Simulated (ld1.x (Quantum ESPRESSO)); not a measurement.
# Sm: generating and testing a PAW potential

Aim: build the potential from the settings below, then test how well it stands in for the atom: other configurations, scattering, ghost states and the plane-wave cutoff that it needs.

Program: ld1.x (Quantum ESPRESSO) 7.5. Reference atom: PBE, scalar-relativistic, spherical and spin-unpolarised. All values are calculated.

## (1) The design

The settings as typed:

```
element                 : samarium (Sm, Z = 62)
type                    : PAW
frozen core             : [Kr] 4d10
valence charge          : 16
reference configuration : 4f6 5s2 5p6 5d0 6s2 6p0
partial waves           : 5s (bound): rcut 2.40, rcutus 2.60 bohr; 6s (bound): rcut 2.40, rcutus 2.60 bohr; 5p (bound): rcut 2.20, rcutus 2.40 bohr; 6p (bound, empty): rcut 2.20, rcutus 2.40 bohr; 5d (bound, empty): rcut 2.45, rcutus 2.95 bohr; 5d channel at 2.2 Ry: rcut 2.45, rcutus 2.95 bohr; 4f (bound): rcut 1.15, rcutus 1.40 bohr; 4f channel at 0.45 Ry: rcut 1.15, rcutus 1.40 bohr
local potential         : all-electron potential smoothed inside 1.95 bohr (lloc = -1)
core correction         : a·sin(br)/r model core, default radius (core density twice the valence density)
augmentation charge     : PSQ, inside the norm-conserving radii
```

The outer shells as boxes (Hund's rule for the drawing; the calculation is spin-unpolarised):

```
[Kr] core
4d [↑↓][↑↓][↑↓][↑↓][↑↓]
4f [↑ ][↑ ][↑ ][↑ ][↑ ][↑ ][  ]
5s [↑↓]
5p [↑↓][↑↓][↑↓]
5d [  ][  ][  ][  ][  ]
6s [↑↓]
6p [  ][  ][  ]
```

An earlier all-electron run gives the scale for the radii.

All-electron outer shells of the reference configuration (PBE, scalar-relativistic, ld1.x):

```tsv
shell	level (eV)	outermost node (bohr)	outermost maximum (bohr)
4p	-247.47	0.30	0.56
4d	-128.80	0.28	0.59
5s	-43.27	0.69	1.27
5p	-23.23	0.73	1.43
6s	-3.58	1.70	3.66
4f	-2.47	–	0.61
5d	-1.68	0.84	2.17
6p	-1.21	2.06	4.94
```

## (2) Generating the potential

Input file Sm.in:

```
 &input
   title='Sm', zed=62., rel=1, dft='PBE', iswitch=3,
   config='[Xe] 4f6 5d0 6s2 6p0',
   nld=4, rlderiv=3.20, eminld=-5.0, emaxld=5.0, deld=0.02
 /
 &inputp
   pseudotype=3, lpaw=.true., tm=.true., lloc=-1, rcloc=1.95,
   nlcc=.true.,
   which_augfun='PSQ', rmatch_augfun_nc=.true.,
   file_pseudopw='Sm.UPF', file_wfcaegen='ae.wfc', file_wfcncgen='nc.wfc', file_beta='beta', file_chi='chi', file_wfcusgen='us.wfc'
 /
8
5S  1  0   2.00   0.00  2.40  2.60  0.0
6S  2  0   2.00   0.00  2.40  2.60  0.0
5P  2  1   6.00   0.00  2.20  2.40  0.0
6P  3  1   0.00   0.00  2.20  2.40  0.0
5D  3  2   0.00   0.00  2.45  2.95  0.0
5D  3  2   0.00   2.20  2.45  2.95  0.0
4F  4  3   6.00   0.00  1.15  1.40  0.0
4F  4  3   0.00   0.45  1.15  1.40  0.0
 &test
   configts(1)='4f6 5s2 5p6 5d0 6s2 6p0'
 /
```

Run with:

```bash
ld1.x < Sm.in > Sm.out
```

The output, Sm.out (without the banner and most projector matrices):

```text
     Program LD1 v.7.5
     --------------------------- All-electron run ----------------------------

     Sm
     scalar relativistic calculation

     atomic number is 62.00
     dft =PBE   lsd =0 sic =0 latt =0  beta=0.20 tr2=1.0E-14
     Exchange-correlation= PBE
                           (   1   4   3   4   0   0   0)
     mesh =1259 r(mesh) =  99.27220 a.u. xmin = -7.00 dx = 0.01250
     1 Ry =  13.60569312 eV, c = 137.03599908

     n l     nl                  e(Ry)          e(Ha)          e(eV)
     1 0     1S 1( 2.00)     -3430.9348     -1715.4674    -46680.2466
     2 0     2S 1( 2.00)      -560.6449      -280.3224     -7627.9623
     2 1     2P 1( 6.00)      -500.0836      -250.0418     -6803.9843
     3 0     3S 1( 2.00)      -122.8350       -61.4175     -1671.2552
     3 1     3P 1( 6.00)      -103.9062       -51.9531     -1413.7157
     4 0     4S 1( 2.00)       -24.4078       -12.2039      -332.0844
     4 1     4P 1( 6.00)       -18.1886        -9.0943      -247.4685
     3 2     3D 1(10.00)       -78.2939       -39.1469     -1065.2424
     5 0     5S 1( 2.00)        -3.1802        -1.5901       -43.2685
     5 1     5P 1( 6.00)        -1.7074        -0.8537       -23.2302
     4 2     4D 1(10.00)        -9.4665        -4.7333      -128.7985
     4 3     4F 1( 6.00)        -0.1815        -0.0908        -2.4700
     5 2     5D 1( 0.00)        -0.1236        -0.0618        -1.6818
     6 0     6S 1( 2.00)        -0.2633        -0.1316        -3.5822
     6 1     6P 1( 0.00)        -0.0888        -0.0444        -1.2080

     final scf error:  7.8E-15 reached in  28 iterations

     Etot =  -20854.432852 Ry,  -10427.216426 Ha, -283739.013644 eV

     Ekin =   22293.799343 Ry,   11146.899671 Ha,  303322.592400 eV
     Encl =  -50769.955657 Ry,  -25384.977828 Ha, -690760.436536 eV
     Eh   =    8092.225354 Ry,    4046.112677 Ha,  110100.334842 eV
     Exc  =    -470.501892 Ry,    -235.250946 Ha,   -6401.504350 eV

     normalization and overlap integrals

     s(1S/1S) =  1.000000  <r> =   0.0227  <r2> =    0.0007  r(max) =   0.0144
     s(2S/2S) =  1.000000  <r> =   0.0970  <r2> =    0.0111  r(max) =   0.0819
     s(2P/2P) =  1.000000  <r> =   0.0855  <r2> =    0.0089  r(max) =   0.0662
     s(3S/3S) =  1.000000  <r> =   0.2549  <r2> =    0.0742  r(max) =   0.2341
     s(3P/3P) =  1.000000  <r> =   0.2533  <r2> =    0.0743  r(max) =   0.2283
     s(4S/4S) =  1.000000  <r> =   0.5791  <r2> =    0.3785  r(max) =   0.5408
     s(4P/4P) =  1.000000  <r> =   0.6132  <r2> =    0.4276  r(max) =   0.5615
     s(3D/3D) =  1.000000  <r> =   0.2310  <r2> =    0.0627  r(max) =   0.1869
     s(5S/5S) =  1.000000  <r> =   1.4099  <r2> =    2.2375  r(max) =   1.2654
     s(5P/5P) =  1.000000  <r> =   1.6611  <r2> =    3.1415  r(max) =   1.4339
     s(4D/4D) =  1.000000  <r> =   0.6707  <r2> =    0.5221  r(max) =   0.5903
     s(4F/4F) =  1.000000  <r> =   1.0194  <r2> =    1.4728  r(max) =   0.6129
     s(5D/5D) =  1.000000  <r> =   3.3473  <r2> =   14.1568  r(max) =   2.1660
     s(6S/6S) =  1.000000  <r> =   4.3206  <r2> =   21.2266  r(max) =   3.6615
     s(6P/6P) =  1.000000  <r> =   6.0658  <r2> =   42.3694  r(max) =   4.9425

     ------------------------ End of All-electron run ------------------------

     --------------------- Generating PAW atomic setup --------------------

      Generating local potential from pseudized AE potential:
      Matching radius rcloc =   1.9500

      Local pseudo, rcloc= 1.960 Estimated cut-off energy=     6.53 Ry

      Computing core charge for nlcc:

       r > 0.90 : true rho core
       r < 0.90 : rho core = a sin(br)/r    a=  30.85  b=   2.95

      Integrated core pseudo-charge :  12.37
      Wfc-us  5S rcutus= 2.580  Estimated cut-off energy=     8.56 Ry
      Wfc-us  6S rcutus= 2.580  Estimated cut-off energy=    17.42 Ry
      Wfc-us  5P rcutus= 2.394  Estimated cut-off energy=    14.65 Ry
      Wfc-us  6P rcutus= 2.394  Estimated cut-off energy=    26.02 Ry
      Wfc-us  5D rcutus= 2.924  Estimated cut-off energy=    13.24 Ry
      Wfc-us  5D rcutus= 2.924  Estimated cut-off energy=    25.47 Ry
      Wfc-us  4F rcutus= 1.416  Estimated cut-off energy=    78.84 Ry
      Wfc-us  4F rcutus= 1.416  Estimated cut-off energy=    87.31 Ry

     Required augmentation: PSQ   radius:    2.950000

     Q pseudized with Bessel functions
     Expected ecutrho=     430.4951 due to l1=  3   l2=  3

     Estimated PAW energy = -603.836886 Ryd

     The PAW screened D coefficients
     3.71551     3.55909     0.00000     0.00000     0.00000     0.00000
     0.00000     0.00000
     3.55909     2.35020     0.00000     0.00000     0.00000     0.00000
     0.00000     0.00000
     0.00000     0.00000     1.03993     0.50539     0.00000     0.00000
     0.00000     0.00000
     0.00000     0.00000     0.50539     0.16001     0.00000     0.00000
     0.00000     0.00000
     0.00000     0.00000     0.00000     0.00000     0.06062     0.35125
     0.00000     0.00000
     0.00000     0.00000     0.00000     0.00000     0.35125    -0.12270
     0.00000     0.00000
     0.00000     0.00000     0.00000     0.00000     0.00000     0.00000
    -2.90942    -1.52464
     0.00000     0.00000     0.00000     0.00000     0.00000     0.00000
    -1.52464    -0.79121

     The PAW descreened D coefficients (US)
     2.88246     0.41513     0.00000     0.00000     0.00000     0.00000
     0.00000     0.00000
     0.41513    -0.03767     0.00000     0.00000     0.00000     0.00000
     0.00000     0.00000
     0.00000     0.00000     0.96956    -0.42599     0.00000     0.00000
     0.00000     0.00000
     0.00000     0.00000    -0.42599    -0.24236     0.00000     0.00000
     0.00000     0.00000
     0.00000     0.00000     0.00000     0.00000     1.09406     0.59803
     0.00000     0.00000
     0.00000     0.00000     0.00000     0.00000     0.59803    -4.25850
     0.00000     0.00000
     0.00000     0.00000     0.00000     0.00000     0.00000     0.00000
     3.49276     2.34679
     0.00000     0.00000     0.00000     0.00000     0.00000     0.00000
     2.34679     1.54637

     ------------------- End of pseudopotential generation -------------------

     [... the all-electron block is printed once more ...]


     Computing logarithmic derivative in   3.21117
     Computing logarithmic derivative in   3.21117
     Computing the partial wave expansion
     R is outside the sphere for l=    0 j= 0.00
     R is outside the sphere for l=    0 j= 0.00
     R is outside the sphere for l=    1 j= 0.00
     R is outside the sphere for l=    1 j= 0.00
     R is outside the sphere for l=    2 j= 0.00
     R is outside the sphere for l=    2 j= 0.00
     R is outside the sphere for l=    3 j= 0.00
     R is outside the sphere for l=    3 j= 0.00

     ---------------------- Testing the pseudopotential ----------------------

     Sm
     scalar relativistic calculation

     atomic number is 62.00   valence charge is 16.00
     dft = SLA  PW   PBX  PBC   lsd =0 sic =0 latt =0  beta=0.20 tr2=1.0E-14
     mesh =1259 r(mesh) =  99.27220 xmin = -7.00 dx = 0.01250

     n l     nl             e AE (Ry)        e PS (Ry)    De AE-PS (Ry)
     4 3     4F   1( 6.00)       -0.18154       -0.18163        0.00008
     1 0     5S   1( 2.00)       -3.18018       -3.18024        0.00007
     2 1     5P   1( 6.00)       -1.70739       -1.70745        0.00006
     3 2     5D   1( 0.00)       -0.12361       -0.12365        0.00004
     2 0     6S   1( 2.00)       -0.26329       -0.26331        0.00003
     3 1     6P   1( 0.00)       -0.08879       -0.08881        0.00002

     eps = 7.5E-15  iter = 11

     Etot =  -20854.432852 Ry,  -10427.216426 Ha, -283739.013644 eV
     Etotps =  -603.836895 Ry,    -301.918447 Ha,   -8215.619489 eV

     Ekin =     315.305587 Ry,     157.652793 Ha,    4289.951054 eV
     Encl =    -597.404878 Ry,    -298.702439 Ha,   -8128.107446 eV
     Ehrt =     148.764161 Ry,      74.382081 Ha,    2024.039529 eV
     Ecxc =    -470.501765 Ry,    -235.250882 Ha,   -6401.502625 eV
     (Ecc =     -28.191312 Ry,     -14.095656 Ha,    -383.562342 eV)

     ---------------------- End of pseudopotential test ----------------------
```

Run time: 1.8 s. Hardware: 1 thread of Neoverse-V2, shared host. (Generation and the later configuration tests together.)

Partial waves on a coarse radial grid (AE all-electron, PS pseudo):

| r (bohr) | 6s AE | 6s PS | 6p AE | 6p PS |
| --- | --- | --- | --- | --- |
| 0.148 | 0.0744 | 0.1962 | -0.0565 | -0.0128 |
| 0.295 | -0.0127 | 0.3725 | 0.0055 | -0.0483 |
| 0.443 | -0.1503 | 0.5149 | 0.0995 | -0.1001 |
| 0.590 | -0.0782 | 0.6096 | 0.0738 | -0.1574 |
| 0.738 | 0.0692 | 0.6520 | -0.0098 | -0.2103 |
| 0.885 | 0.1857 | 0.6415 | -0.0915 | -0.2490 |
| 1.033 | 0.2412 | 0.5838 | -0.1484 | -0.2678 |
| 1.180 | 0.2397 | 0.4900 | -0.1756 | -0.2644 |
| 1.328 | 0.1964 | 0.3713 | -0.1774 | -0.2408 |
| 1.475 | 0.1275 | 0.2426 | -0.1598 | -0.2018 |
| 1.623 | 0.0450 | 0.1136 | -0.1284 | -0.1530 |
| 1.770 | -0.0408 | -0.0050 | -0.0887 | -0.1007 |
| 1.918 | -0.1247 | -0.1099 | -0.0440 | -0.0483 |
| 2.065 | -0.2020 | -0.1980 | 0.0023 | 0.0014 |
| 2.213 | -0.2718 | -0.2716 | 0.0489 | 0.0489 |
| 2.360 | -0.3321 | -0.3324 | 0.0939 | 0.0939 |
| 2.508 | -0.3839 | -0.3839 | 0.1370 | 0.1370 |
| 2.655 | -0.4266 | -0.4266 | 0.1772 | 0.1772 |
| 2.802 | -0.4614 | -0.4614 | 0.2145 | 0.2145 |
| 2.950 | -0.4890 | -0.4890 | 0.2490 | 0.2490 |
| 3.098 | -0.5102 | -0.5102 | 0.2805 | 0.2805 |
| 3.245 | -0.5254 | -0.5254 | 0.3088 | 0.3088 |
| 3.393 | -0.5356 | -0.5356 | 0.3344 | 0.3344 |
| 3.540 | -0.5412 | -0.5412 | 0.3570 | 0.3570 |
| 3.688 | -0.5428 | -0.5428 | 0.3770 | 0.3770 |
| 3.835 | -0.5409 | -0.5409 | 0.3942 | 0.3942 |

## (3) Testing the new file in other configurations

Input file Sm.test.in:

```
 &input
   title='Sm', zed=62., rel=1, dft='PBE', iswitch=2,
   config='[Xe] 4f6 5d0 6s2 6p0'
 /
 &test
   file_pseudo='Sm.UPF', nconf=8,
   configts(1)='4f6 5s2 5p6 5d0 6s2 6p0',
   configts(2)='4f6 5s2 5p6 5d0 6s1 6p0',
   configts(3)='4f6 5s2 5p6 5d0 6s0 6p0',
   configts(4)='4f5 5s2 5p6 5d0 6s0 6p0',
   configts(5)='4f5 5s2 5p6 5d1 6s1 6p0',
   configts(6)='4f6 5s2 5p6 5d0 6s0 6p1',
   configts(7)='4f6 5s1 5p6 5d0 6s2 6p0',
   configts(8)='4f6 5s2 5p6 5d1 6s0 6p0'
 /
```

Run with:

```bash
ld1.x < Sm.test.in > Sm.test.out
```

Sm.test.out, the pseudopotential blocks:

```text
     ---------------------- Testing the pseudopotential ----------------------

     Sm
     scalar relativistic calculation

     atomic number is 62.00   valence charge is 16.00
     dft =SLA  PW   PBX  PBC   lsd =0 sic =0 latt =0  beta=0.20 tr2=1.0E-14
     mesh =1259 r(mesh) =  99.27220 xmin = -7.00 dx = 0.01250

     n l     nl             e AE (Ry)        e PS (Ry)    De AE-PS (Ry)
     4 3     4F   1( 6.00)       -0.18154       -0.18163        0.00008
     1 0     5S   1( 2.00)       -3.18018       -3.18024        0.00007
     2 1     5P   1( 6.00)       -1.70739       -1.70745        0.00006
     3 2     5D   1( 0.00)       -0.12361       -0.12365        0.00004
     2 0     6S   1( 2.00)       -0.26329       -0.26331        0.00003
     3 1     6P   1( 0.00)       -0.08879       -0.08881        0.00002

     eps = 7.5E-15  iter = 11

     Etot =  -20854.432852 Ry,  -10427.216426 Ha, -283739.013644 eV
     Etotps =  -603.836895 Ry,    -301.918447 Ha,   -8215.619489 eV

     Ekin =     315.305587 Ry,     157.652793 Ha,    4289.951054 eV
     Encl =    -597.404878 Ry,    -298.702439 Ha,   -8128.107446 eV
     Ehrt =     148.764161 Ry,      74.382081 Ha,    2024.039529 eV
     Ecxc =    -470.501765 Ry,    -235.250882 Ha,   -6401.502625 eV
     (Ecc =     -28.191312 Ry,     -14.095656 Ha,    -383.562342 eV)

     ---------------------- End of pseudopotential test ----------------------

     ---------------------- Testing the pseudopotential ----------------------

     Sm
     [...]
     n l     nl             e AE (Ry)        e PS (Ry)    De AE-PS (Ry)
     4 3     4F   1( 6.00)       -0.62951       -0.62894       -0.00057
     1 0     5S   1( 2.00)       -3.63292       -3.63312        0.00020
     2 1     5P   1( 6.00)       -2.15899       -2.15929        0.00030
     3 2     5D   1( 0.00)       -0.52929       -0.52936        0.00008
     2 0     6S   1( 1.00)       -0.61881       -0.61878       -0.00003
     3 1     6P   1( 0.00)       -0.39011       -0.39018        0.00007

     eps = 2.8E-15  iter = 18

     Etot =  -20853.995804 Ry,  -10426.997902 Ha, -283733.067302 eV
     Etotps =  -603.399675 Ry,    -301.699838 Ha,   -8209.670812 eV
     dEtot_ae =       0.437048 Ry
     dEtot_ps =       0.437220 Ry,   Delta E=      -0.000172 Ry

     [...]
     ---------------------- End of pseudopotential test ----------------------

     ---------------------- Testing the pseudopotential ----------------------

     Sm
     [...]
     n l     nl             e AE (Ry)        e PS (Ry)    De AE-PS (Ry)
     4 3     4F   1( 6.00)       -1.15469       -1.15276       -0.00194
     1 0     5S   1( 2.00)       -4.16337       -4.16360        0.00023
     2 1     5P   1( 6.00)       -2.68503       -2.68550        0.00047
     3 2     5D   1( 0.00)       -1.00111       -1.00112        0.00001
     2 0     6S   1( 0.00)       -1.01278       -1.01268       -0.00010
     3 1     6P   1( 0.00)       -0.72086       -0.72103        0.00017

     eps = 1.5E-15  iter = 21

     Etot =  -20853.180749 Ry,  -10426.590375 Ha, -283721.977913 eV
     Etotps =  -602.584430 Ry,    -301.292215 Ha,   -8198.578830 eV
     dEtot_ae =       1.252103 Ry
     dEtot_ps =       1.252465 Ry,   Delta E=      -0.000362 Ry

     [...]
     ---------------------- End of pseudopotential test ----------------------
```

5 tests gave no usable energy difference (4f5 5s2 5p6 5d0 6s0 6p0; 4f5 5s2 5p6 5d1 6s1 6p0; 4f6 5s2 5p6 5d0 6s0 6p1; 4f6 5s1 5p6 5d0 6s2 6p0; others); the test run stopped with "negative rho".

Energies count from the reference configuration 4f6 5s2 5p6 5d0 6s2 6p0; the error is all-electron less pseudo.

| valence configuration | charge | ΔE all-electron (eV) | error AE − PS (meV) |
| --- | --- | --- | --- |
| 4f6 5s2 5p6 5d0 6s1 6p0 | +1 | 5.946 | -2.3 |
| 4f6 5s2 5p6 5d0 6s0 6p0 | +2 | 17.036 | -4.9 |

## (4) Logarithmic derivatives

Taken from the files of the generation run. The phase is arctan(r·u′/u) with u = r·R, unwrapped, with energies in Ry. A pole is an energy at which the radial function vanishes at the test radius. The pseudo phase is shifted by a multiple of π to meet the all-electron one at the reference energy. Levels narrower than the energy grid can be missing from the poles. Left out: d, where the overlap operator is not positive , so their phases aren't trusted. The last column is the largest difference on the grid between −1 and +1 Ry.

| channel | radius (bohr) | reference (Ry) | poles AE | poles PS | window around the reference with phases within 0.05 rad (Ry) | largest difference near zero (rad) |
| --- | --- | --- | --- | --- | --- | --- |
| s | 3.21 | -0.26 | -3.15, 1.90 | -3.15, 1.91 | below 4.6 | 0.000 |
| p | 3.21 | -0.09 | -1.60, 3.02 | -1.60, 3.07 | the whole range | 0.003 |
| f | 3.21 | -0.18 | -0.15, 2.94 | -0.15, 2.94 | below 4.8 | 0.000 |

Phases (rad) along the scan:

| E (Ry) | p AE | p PS | f AE | f PS |
| --- | --- | --- | --- | --- |
| -5.00 | 1.422 | 1.422 | 1.439 | 1.439 |
| -4.48 | 1.412 | 1.412 | 1.432 | 1.432 |
| -3.96 | 1.399 | 1.399 | 1.424 | 1.424 |
| -3.44 | 1.382 | 1.382 | 1.415 | 1.415 |
| -2.92 | 1.356 | 1.356 | 1.404 | 1.404 |
| -2.40 | 1.305 | 1.305 | 1.390 | 1.390 |
| -1.88 | 0.901 | 0.901 | 1.372 | 1.372 |
| -1.36 | -1.718 | -1.718 | 1.347 | 1.347 |
| -0.84 | -1.827 | -1.827 | 1.306 | 1.306 |
| -0.32 | -1.943 | -1.943 | 1.163 | 1.163 |
| 0.20 | -2.201 | -2.201 | -1.906 | -1.906 |
| 0.72 | -3.164 | -3.163 | -2.128 | -2.128 |
| 1.24 | -4.229 | -4.227 | -2.958 | -2.958 |
| 1.76 | -4.512 | -4.510 | -4.244 | -4.244 |
| 2.28 | -4.625 | -4.622 | -4.563 | -4.563 |
| 2.80 | -4.690 | -4.687 | -4.688 | -4.688 |
| 3.32 | -4.739 | -4.734 | -4.771 | -4.770 |
| 3.84 | -4.783 | -4.775 | -4.856 | -4.853 |
| 4.36 | -4.832 | -4.819 | -4.997 | -4.989 |
| 4.88 | -4.903 | -4.875 | -5.506 | -5.440 |

## (5) Plane-wave convergence, by spherical Bessel functions

This step uses the generator's waves and projectors in a separate script. Basis: spherical Bessel functions vanishing at 20 bohr, q² up to the cutoff; potential fixed at the reference.

No cutoffs are read. The overlap operator is not positive in d (lowest eigenvalue -0.210), so the test is not defined there. The ghost test is not conclusive.

## (6) Results

| quantity | value |
| --- | --- |
| cutoffs | not determined |
| bound ghosts | not determined |
| largest test error (AE − PS) | -4.9 meV, for 4f6 5s2 5p6 5d0 6s0 6p0 (5 tests unsolved) |
| largest phase difference near zero energy, channels read | 0.003 rad |
| lowest eigenvalue of the overlap (Bessel basis) | -0.210 (d) |
| density cutoff estimated by the generator | 430 Ry |

**Reading.** The overlap operator is not positive definite in d, so a plane-wave run would break down once the basis is large enough. By total energies transferability is very good where solved: the largest error is 4.9 meV on 17.0 eV, for 4f6 5s2 5p6 5d0 6s0 6p0. The test run broke off, so later configurations gave nothing; the verdict rests on few tests. No cutoffs are read. Ghosts could not be judged. Near zero energy the phases of the channels with partial waves that could be evaluated agree within 0.003 rad. All of this concerns the isolated atom, not yet a solid.
